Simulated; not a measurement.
# YRe3Pb: from a guess to a relaxed structure, part 2 of 2

The task: take a trial cell of YRe3Pb to zero force and stress.

DFT PBE, scalar-relativistic, plane waves, PAW. Earlier steps stand in the parts before.

## 4. Spin check on a coarse mesh

input.yaml

```yaml
crystal:
  lattice:
    - [4.9026829033, 0.0, 0.0]
    - [0.0, 4.9026829033, 0.0]
    - [0.0, 0.0, 4.9026829033]
  atoms:
    - { symbol: "Y", position: [0.0, 0.0, 0.0] }
    - { symbol: Re, position: [0.5, 0.0, 0.0], spin: 1.0 }
    - { symbol: Re, position: [0.0, 0.5, 0.0], spin: 1.0 }
    - { symbol: Re, position: [0.0, 0.0, 0.5], spin: 1.0 }
    - { symbol: Pb, position: [0.5, 0.5, 0.5] }
basis:
  ecutwfc: 420
kpoints:
  mp_grid: { grid: [4, 4, 4] }
hamiltonian:
  xc: pbe
scf:
  occupations: { method: gaussian, width: 0.1 }
  lower_state_search: "off"
output:
  forces: true
  stress: true
  eigenvalues: true
  populations: true
magnetization:
  spin_polarized: true
```

On the command line:

```sh
$ dft run input.yaml --threads 1 --pin off --max-ram 2048MiB --backend cpu --events-out ev --progress --plain --runs-dir out
```

Output, cut to the lines that bear on the results:

```text
[...]
SCF converged after 14 iterations
Magnetization: 2.7866 μB (36.3933 up, 33.6067 down)
Absolute magnetization: 2.9427 μB (∫|ρ↑−ρ↓|, with the PAW one-centre terms)
Spin contamination: 0.0313 ħ² per cell (⟨S²⟩ above its minimum at these occupations)
Per-site moments (μB) at R_I (Å): [(-0.025493671410738515, 1.011178348805625), (0.6720444279706083, 1.011178348805625), (0.6720444279706093, 1.011178348805625), (0.6720444279706093, 1.011178348805625), (-0.00027368341160669403, 1.4300221348589468)]
Free energy (F): -48345.038734 eV
[...]
E sigma→0 (E₀):  -48345.023799 eV
Entropy (-TS):   -0.029869 eV (-5.974 meV/atom)
Fermi energy:    13.471142 eV
[...]
--- Forces (eV/Å), atoms counted from 1 ---
  atom   1  Y      0.00000000     0.00000000    -0.00000000
  atom   2  Re     0.00000000    -0.00000000    -0.00000000
  atom   3  Re     0.00000000     0.00000000     0.00000000
  atom   4  Re     0.00000000     0.00000000    -0.00000000
  atom   5  Pb     0.00000000    -0.00000000     0.00000000
[...]
--- Stress (GPa, compression-positive) ---
        0.133406       0.000000       0.000000
        0.000000       0.133406       0.000000
        0.000000       0.000000       0.133406
  P = ⅓ Tr σ = 0.1334 GPa (1.334 kbar)
--- Band table (eV; the first three rows and the last of 20) ---
[...]
--- Löwdin populations: 5 sites ---
  site symbol       q [e]    m [muB]
     0      Y     11.6776    -0.0565
     1     Re     14.6474     0.9732
     2     Re     14.6474     0.9732
     3     Re     14.6474     0.9732
     4     Pb     14.0898    -0.0843
  spilling = 0.004148 (of n_electrons = 70.000000)
```

It took 6.3 s on 1 thread of Intel Xeon 6975P-C (Granite Rapids), shared host; peak memory 0.49 GiB.

Per atom:

| atom | moment in the atom's sphere (μB) | Löwdin electrons |
| --- | --- | --- |
| Y1 | -0.03 | 11.68 |
| Re2 | 0.67 | 14.65 |
| Re3 | 0.67 | 14.65 |
| Re4 | 0.67 | 14.65 |
| Pb5 | 0.00 | 14.09 |

The Löwdin counts miss 0.29 of the 70 electrons, which the atomic orbitals do not span, so they are no charges.

The same cell is solved with trial moments on Re. The largest site moment that stays is 0.67 μB and the cell's total 2.79 μB. The workflow keeps spin only above 0.25 μB on a site, so spin is kept from here on.

## 5. Relaxation on the finer mesh

The end of the coarse run is made exact in the group found at a tolerance of 0.06 Å and reduced to its primitive cell.

input.yaml

```yaml
crystal:
  lattice:
    - [4.9026829033, 0.0, 0.0]
    - [0.0, 4.9026829033, 0.0]
    - [0.0, 0.0, 4.9026829033]
  atoms:
    - { symbol: "Y", position: [0.0, 0.0, 0.0] }
    - { symbol: Re, position: [0.5, 0.0, 0.0], spin: 0.74 }
    - { symbol: Re, position: [0.0, 0.5, 0.0], spin: 0.74 }
    - { symbol: Re, position: [0.0, 0.0, 0.5], spin: 0.74 }
    - { symbol: Pb, position: [0.5, 0.5, 0.5] }
basis:
  ecutwfc: 420
kpoints:
  mp_grid: { grid: [8, 8, 8] }
hamiltonian:
  xc: pbe
scf:
  occupations: { method: gaussian, width: 0.1 }
output:
  forces: true
  stress: true
  eigenvalues: true
  populations: true
magnetization:
  spin_polarized: true
relax:
  adjacent_minimum: "off"
  f_tol: 0.01
  max_steps: 80
  cell: { stress_tol: 0.05 }
```

On the command line:

```sh
$ dft run input.yaml --threads 1 --pin off --max-ram 2048MiB --backend cpu --events-out ev --progress --plain --runs-dir out
```

Output, cut to the lines that bear on the results:

```text
Warning: RAYON_NUM_THREADS=1 ignored (pool sized by the plan → 1); use --threads N
[...]
[... 5 set-up lines as earlier in the session ...]
[...]
Crystal: 5 atoms, lattice volume = 117.842 Å³
Basis set: ecut = 420 eV, 2325 PW (Γ), exchange–correlation on 72×72×72 points (8 copies of the dense FFT grid, shifted against one another)
Bands: 44, of which v1, the nominal top of the filled ones, is band 35 counted from 1 (34 counted from 0)
[... 1 set-up line as earlier in the session ...]
Space group: Pm-3m (ITA 221), of the structure as read, at distance tolerance 4.9e-5 Å
[...]
  F+E_penalty+E_count = -48344.85797763 eV   max|allowed force component| = 3.372e-29 eV/Å   (the final SCF, on the basis selected at the relaxed cell)
  cell:  # Å, volume = 119.6239 Å³
    - [4.927266123867682, 2.5679065925163143e-34, 1.9259299443872356e-34]
    - [2.5679065925163143e-34, 4.927266123867682, 1.2839532962581572e-34]
    - [3.209883240645393e-34, 1.2839532962581572e-34, 4.927266123867682]
  atoms:
    - { symbol: Y, position: [1.7186392986551002e-36, 8.439746554682824e-38, 8.18399666082134e-38] }
    - { symbol: Re, position: [0.5, 3.3247486444045416e-38, -1.9948491859626133e-37] }
    - { symbol: Re, position: [1.0025395909113878e-36, 0.5, 3.1201487267864817e-37] }
    - { symbol: Re, position: [1.0025395908857132e-36, 4.424473194534824e-37, 0.5] }
    - { symbol: Pb, position: [0.5, 0.5, 0.5] }
--- Löwdin populations: 5 sites ---
  site symbol       q [e]    m [muB]
     0      Y     11.6771    -0.0550
     1     Re     14.6513     1.1334
     2     Re     14.6513     1.1334
     3     Re     14.6513     1.1334
     4     Pb     14.0830    -0.0952
  spilling = 0.004085 (of n_electrons = 70.000000)
```

It took 49 s on 1 thread of Intel Xeon 6975P-C (Granite Rapids), shared host; peak memory 0.67 GiB.

The steps of the relaxation:

```
step  energy from step 1 (eV/cell)  largest force component (eV/Å)  pressure (GPa)  volume (Å³)
   1                        0.0000                          0.0000            1.14       117.84
   2                       -0.0053                          0.0000           -0.18       119.90
   3                       -0.0056                          0.0000            0.00       119.62
   4                       -0.0062                          0.0000           -0.01       119.62
```

Step 1 is the start. Step 4 repeats the geometry before it on a plane-wave basis chosen anew for that cell, so its energy need not be comparable with the rows above.

|  | before | after | change |
| --- | --- | --- | --- |
| a (Å) | 4.903 | 4.927 | +0.5 % |
| b (Å) | 4.903 | 4.927 | +0.5 % |
| c (Å) | 4.903 | 4.927 | +0.5 % |
| volume (Å³/atom) | 23.57 | 23.92 | +1.5 % |
| shortest distance (Å) | 2.451 | 2.464 | +0.5 % |
| space group (0.01 Å) | Pm-3m | Pm-3m | same |

The run keeps the 48 symmetry operations of the start, so it could not have lowered the symmetry.

By site:

| atom | moment in the atom's sphere (μB) | Löwdin electrons |
| --- | --- | --- |
| Y1 | -0.01 | 11.68 |
| Re2 | 0.79 | 14.65 |
| Re3 | 0.79 | 14.65 |
| Re4 | 0.79 | 14.65 |
| Pb5 | 0.00 | 14.08 |

The Löwdin counts miss 0.29 of the 70 electrons, which the atomic orbitals do not span, so they are no charges.

## 6. Changing settings: mp_grid.grid [4, 4, 4]

input.yaml

```yaml
crystal:
  lattice:
    - [4.9272661239, 0.0, 0.0]
    - [0.0, 4.9272661239, 0.0]
    - [0.0, 0.0, 4.9272661239]
  atoms:
    - { symbol: "Y", position: [0.0, 0.0, 0.0] }
    - { symbol: Re, position: [0.5, 0.0, 0.0], spin: 0.74 }
    - { symbol: Re, position: [0.0, 0.5, 0.0], spin: 0.74 }
    - { symbol: Re, position: [0.0, 0.0, 0.5], spin: 0.74 }
    - { symbol: Pb, position: [0.5, 0.5, 0.5] }
basis:
  ecutwfc: 420
kpoints:
  mp_grid: { grid: [4, 4, 4] }
hamiltonian:
  xc: pbe
scf:
  occupations: { method: gaussian, width: 0.1 }
output:
  forces: true
  eigenvalues: true
  stress: true
magnetization:
  spin_polarized: true
```

On the command line:

```sh
$ dft run input.yaml --threads 1 --pin off --max-ram 2048MiB --backend cpu --events-out ev --progress --plain --runs-dir out
```

Output:

```text
Warning: RAYON_NUM_THREADS=1 ignored (pool sized by the plan → 1); use --threads N
[... 10 set-up lines as earlier in the session ...]
Crystal: 5 atoms, lattice volume = 119.624 Å³
Basis set: ecut = 420 eV, 2325 PW (Γ), exchange–correlation on 72×72×72 points (8 copies of the dense FFT grid, shifted against one another)
Bands: 44, of which v1, the nominal top of the filled ones, is band 35 counted from 1 (34 counted from 0)
[... 2 set-up lines as earlier in the session ...]
Magnetic group: BNS 221.92 (UNI 1594), of the structure as read, at distance tolerance 4.9e-5 Å
k-points: 10 of 64
[... 7 set-up lines as earlier in the session ...]
Initial density: superposition of atomic densities (chi_scale 0.1, normalization cell, long waves kept (reshape's long-wave potential 0.00 eV rms))
Starting moments: Σ|m| = 2.22 μB on 3 of 5 sites
[... 2 set-up lines as earlier in the session ...]
SCF iter   1: F=—  HF=-48353.386378 eV  |F-HF|=—  |Δ(HF+E_count)|=         —  Δρ=5.15e-2 (↑5.15e-2 ↓5.07e-2)  dr2=4.47e1  dr2_m=1.05e-1  M=0.937 μB ∫|m|=1.020 μB  β_m=0.30  ethr=3.10e-3  ⟨swp⟩=6.1  Hψ=3330  notcnv=0
Mixer restart at iter 1: flushing history
preconditioner: auto → Kerker (q_TF=auto, 2.495 Å⁻¹)  [metal: Δε(μ)=0.045 eV  Ē_g=6.442 eV  σ=0.100 eV  W_gap=0.25  n_scr=26 (ndim 8)  ℏωp=20.9 eV  f_vac=0.000  D(μ)=8.82/eV (n_scr^D=92)]
spin=Collinear: Kerker preconditioning applied to the charge; magnetization (m = ρ↑ − ρ↓) channel mixes plain (no charge-response kernel on spin).
SCF iter   2: F=—  HF=-48348.634955 eV  |F-HF|=—  |Δ(HF+E_count)|=    4.75e0  Δρ=3.22e-2 (↑3.13e-2 ↓3.22e-2)  dr2=1.85e1  dr2_m=1.08e-1  M=2.469 μB ∫|m|=2.499 μB  β_m=0.51  ethr=3.10e-3  ⟨swp⟩=2.8  Hψ=1472  notcnv=0  defer=35
SCF iter   3: F=—  HF=-48345.627947 eV  |F-HF|=—  |Δ(HF+E_count)|=    3.01e0  Δρ=1.56e-2 (↑1.56e-2 ↓1.40e-2)  dr2=2.63e0  dr2_m=1.06e-1  M=2.933 μB ∫|m|=3.041 μB  β_m=0.62  ethr=3.10e-3  ⟨swp⟩=3.2  Hψ=1636  notcnv=0  defer=38
SCF iter   4: F=—  HF=-48345.016253 eV  |F-HF|=—  |Δ(HF+E_count)|=   6.12e-1  Δρ=5.14e-3 (↑5.14e-3 ↓4.19e-3)  dr2=2.56e-1  dr2_m=5.92e-3  M=3.010 μB ∫|m|=3.168 μB  β_m=0.69  ethr=3.10e-3  ⟨swp⟩=3.1  Hψ=1452  notcnv=0  defer=37
SCF iter   5: F=—  HF=-48344.979221 eV  |F-HF|=—  |Δ(HF+E_count)|=   3.70e-2  Δρ=3.67e-3 (↑3.67e-3 ↓1.76e-3)  dr2=2.28e-2  dr2_m=3.65e-3  M=2.960 μB ∫|m|=3.150 μB  β_m=0.84  ethr=3.66e-4  ⟨swp⟩=2.8  Hψ=1373  notcnv=0  defer=35
SCF iter   6: F=—  HF=-48345.033756 eV  |F-HF|=—  |Δ(HF+E_count)|=   5.45e-2  Δρ=1.41e-3 (↑1.41e-3 ↓1.15e-3)  dr2=2.42e-3  dr2_m=1.49e-3  M=2.870 μB ∫|m|=3.060 μB  β_m=0.92  ethr=3.26e-5  ⟨swp⟩=2.0  Hψ=1529  notcnv=0  defer=35
SCF iter   7: F=—  HF=-48345.033208 eV  |F-HF|=—  |Δ(HF+E_count)|=   5.47e-4  Δρ=5.87e-4 (↑5.08e-4 ↓5.87e-4)  dr2=2.04e-4  dr2_m=2.97e-4  M=2.839 μB ∫|m|=3.025 μB  β_m=0.96  ethr=3.45e-6  ⟨swp⟩=2.0  Hψ=1125  notcnv=0  defer=35
SCF iter   8: F=—  HF=-48345.033219 eV  |F-HF|=—  |Δ(HF+E_count)|=   1.12e-5  Δρ=2.39e-4 (↑2.32e-4 ↓2.39e-4)  dr2=2.24e-5  dr2_m=5.61e-5  M=2.826 μB ∫|m|=3.009 μB  β_m=0.98  ethr=2.92e-7  ⟨swp⟩=2.5  Hψ=1382  notcnv=0  defer=35
SCF iter   9: F=—  HF=-48345.033273 eV  |F-HF|=—  |Δ(HF+E_count)|=   5.36e-5  Δρ=7.45e-5 (↑7.34e-5 ↓7.45e-5)  dr2=2.40e-6  dr2_m=5.49e-6  M=2.819 μB ∫|m|=3.000 μB  β_m=0.99  ethr=3.20e-8  ⟨swp⟩=2.0  Hψ=1360  notcnv=0  defer=35
SCF iter  10: F=—  HF=-48345.033272 eV  |F-HF|=—  |Δ(HF+E_count)|=   7.15e-7  Δρ=1.37e-5 (↑1.37e-5 ↓6.46e-6)  dr2=7.20e-7  dr2_m=3.39e-8  M=2.816 μB ∫|m|=2.997 μB  β_m=1.00  ethr=3.43e-9  ⟨swp⟩=2.0  Hψ=1528  notcnv=0  defer=35
SCF iter  11: F=—  HF=-48345.033273 eV  |F-HF|=—  |Δ(HF+E_count)|=   1.58e-7  Δρ=2.25e-6 (↑2.25e-6 ↓1.80e-6)  dr2=6.25e-9  dr2_m=2.24e-9  M=2.816 μB ∫|m|=2.996 μB  β_m=1.00  ethr=1.03e-9  ⟨swp⟩=2.0  Hψ=1158  notcnv=0  defer=35
SCF iter  12: F=-48345.033273 eV  HF=-48345.033273 eV  |F-HF|=2.62e-9  |Δ(HF+E_count)|=   6.08e-9  Δρ=1.02e-6 (↑1.02e-6 ↓5.45e-7)  dr2=3.40e-9  dr2_m=1.28e-10  M=2.816 μB ∫|m|=2.997 μB  ethr=8.93e-12  ⟨swp⟩=8.5  Hψ=3450  notcnv=0
SCF 1 converged in 12 iterations: F = -48345.033273 eV  dr2 = 3.40e-9
SCF converged after 12 iterations
Magnetization: 2.8159 μB (36.4079 up, 33.5921 down)
Absolute magnetization: 2.9842 μB (∫|ρ↑−ρ↓|, with the PAW one-centre terms)
Spin contamination: 0.0333 ħ² per cell (⟨S²⟩ above its minimum at these occupations)
Per-site moments (μB) at R_I (Å): [(-0.02669190025527175, 1.0162486380543752), (0.6852064120171578, 1.0162486380543752), (0.6852064120171579, 1.0162486380543752), (0.6852064120171579, 1.0162486380543752), (-0.005554957563909957, 1.4371926066796838)]
Free energy (F): -48345.033273 eV
Harris-Foulkes:  -48345.033273 eV  (|F-HF|=2.62e-9)
Internal energy: -48345.002548 eV  (E = F + TS)
E sigma→0 (E₀):  -48345.017910 eV
Entropy (-TS):   -0.030725 eV (-6.145 meV/atom)
Fermi energy:    13.208546 eV
--- Per-component energies (eV) ---
  E_band       = -741.533973
  E_kinetic    = 2211.757593
  E_local      = -5496.999175  (includes V_loc(G=0)·N_el)
  E_nonlocal   = 568.519989
  E_hartree    = 2014.603384
  E_xc         = -1594.556540
  E_vxc        = -1229.703563  (∫ρ·V_xc dr)
  E_paw        = -39214.272595  (= ΣΔE_a)
  E_vpaw       = -824.311760  (= ΣTr[D̂ρ^β])
  E_aug_tail   = -0.000185  (compensation charges beyond the density's cutoff)
  E_ewald      = -6834.055017
  E_smearing   = -0.030725  (= −TS)
  E_closure    = -0.000000  (closes the sum)
  Σ components = -48345.033273   (vs F -48345.033273, Δ=0.00e0)
--- Forces (eV/Å), atoms counted from 1 ---
  atom   1  Y      0.00000000     0.00000000     0.00000000
  atom   2  Re     0.00000000    -0.00000000     0.00000000
  atom   3  Re     0.00000000     0.00000000     0.00000000
  atom   4  Re     0.00000000     0.00000000     0.00000000
  atom   5  Pb     0.00000000    -0.00000000     0.00000000
  max |Σ_I F_I| component: 8.20e-29 eV/Å
--- Stress (GPa, compression-positive) ---
       -1.089023       0.000000       0.000000
        0.000000      -1.089023       0.000000
        0.000000       0.000000      -1.089023
  P = ⅓ Tr σ = -1.0890 GPa (-10.890 kbar)
--- Band table (eV; the first three rows and the last of 20) ---
  k-point 0 ↑: bands = ["-66.7030", "-66.6987", "-66.6987", "-28.7764", "-28.7764", "-28.7764", "-28.6785", "-28.6785", "-28.6785", "-28.6698", "-28.6698", "-28.6698", "-27.3335", "-7.5858", "-7.5858", "-7.5858", "-3.2060", "-3.2060", "-3.2060", "-3.2051", "-3.2051", "4.3770", "9.2913", "9.2913", "9.2913", "9.8703", "9.8703", "9.9013", "11.0121", "11.0121", "12.4305", "12.4305", "12.4305", "12.5480", "12.9760", "12.9760", "12.9760", "13.9549", "13.9549", "13.9549", "14.1491", "15.3003", "15.3003", "19.4796"]
  k-point 1 ↑: bands = ["-66.7024", "-66.6992", "-66.6987", "-28.8803", "-28.7723", "-28.7723", "-28.6847", "-28.6802", "-28.6802", "-28.6787", "-28.6722", "-28.6722", "-27.1784", "-7.8102", "-7.5946", "-7.5946", "-3.2057", "-3.2050", "-3.2050", "-3.2036", "-3.1995", "4.6758", "9.0686", "9.3514", "9.5913", "9.5913", "9.9844", "10.8071", "10.8868", "11.2866", "11.8733", "11.8733", "12.2879", "12.3052", "12.9473", "12.9473", "13.3904", "13.6820", "13.9558", "14.6289", "14.6289", "15.0662", "16.7407", "18.6201"]
  k-point 2 ↑: bands = ["-66.7016", "-66.7001", "-66.6987", "-28.9766", "-28.7678", "-28.7678", "-28.6887", "-28.6831", "-28.6831", "-28.6789", "-28.6737", "-28.6737", "-27.0413", "-8.0261", "-7.6033", "-7.6033", "-3.2054", "-3.2040", "-3.2040", "-3.2022", "-3.1940", "5.0752", "8.1253", "9.4164", "9.9424", "9.9424", "10.0808", "10.8444", "11.9136", "11.9614", "11.9614", "11.9734", "12.1111", "12.1111", "12.1433", "12.4509", "12.7836", "13.8527", "13.9566", "14.9440", "16.0095", "16.0095", "17.1367", "17.1367"]
  k-point 9 ↓: bands = ["-66.3048", "-66.3048", "-66.3048", "-29.1398", "-28.3941", "-28.3941", "-28.0849", "-28.0849", "-28.0849", "-28.0291", "-28.0291", "-28.0291", "-26.5554", "-8.0862", "-8.0862", "-8.0862", "-3.2004", "-3.2004", "-3.2004", "-3.1793", "-3.1793", "5.4185", "10.7620", "10.7620", "10.7620", "11.1636", "11.1636", "11.1636", "12.0863", "12.0863", "12.0863", "13.5486", "13.8144", "13.8144", "13.8144", "14.1101", "14.1101", "14.3383", "14.3383", "14.3383", "14.5107", "15.5988", "15.5988", "15.5988"]
```

It took 5.2 s on 1 thread of Intel Xeon 6975P-C (Granite Rapids), shared host; peak memory 0.52 GiB.

| run | ending | energy change | pressure (GPa) | gap (eV) | abs. moment (μB) | force (eV/Å) | cycles | time |
| --- | --- | --- | --- | --- | --- | --- | --- | --- |
| step 5 | converged | 0 | 0.0 | 0.00 | 3.40 | 0.00 | - | 49 s |
| variant | converged | -35.1 meV/atom | -1.1 | 0.00 | 2.98 | 0.00 | 12 | 5.2 s |

Changing the k-point mesh moves the energy by -35.1 meV/atom, and the pressure goes from 0.0 to -1.1 GPa and the absolute moment goes from 3.40 to 2.98 μB. The energy is not variational in the mesh, so the sign tells nothing. These settings are too coarse to quote as the system's properties.

## 7. Summary of results

The summary covers parts 1 to 2. Changes of volume or cell count from the first structure of part 1.

| quantity | value |
| --- | --- |
| symmetry at the end (tolerance 0.05 Å) | space group Pm-3m (No. 221) |
| conventional cell | a = 4.927 Å, b = 4.927 Å, c = 4.927 Å, α = 90.00°, β = 90.00°, γ = 90.00° |
| volume | 23.92 Å³/atom |
| energy over the elements | +2.89 eV/atom |
| gap on the mesh | none (metal) |
| total moment | 3.26 μB/cell |

**Reading.** The space group Pm-3m (No. 221) is kept, and the volume per atom shrinks by 8.1 % from the first guess. The formation energy is positive, so the separate elements lie lower. No finished test with a distortion of lower symmetry is shown, so the end may be a saddle point. Spin-orbit coupling is left out for Pb, Re. Other magnetic orders were not searched.
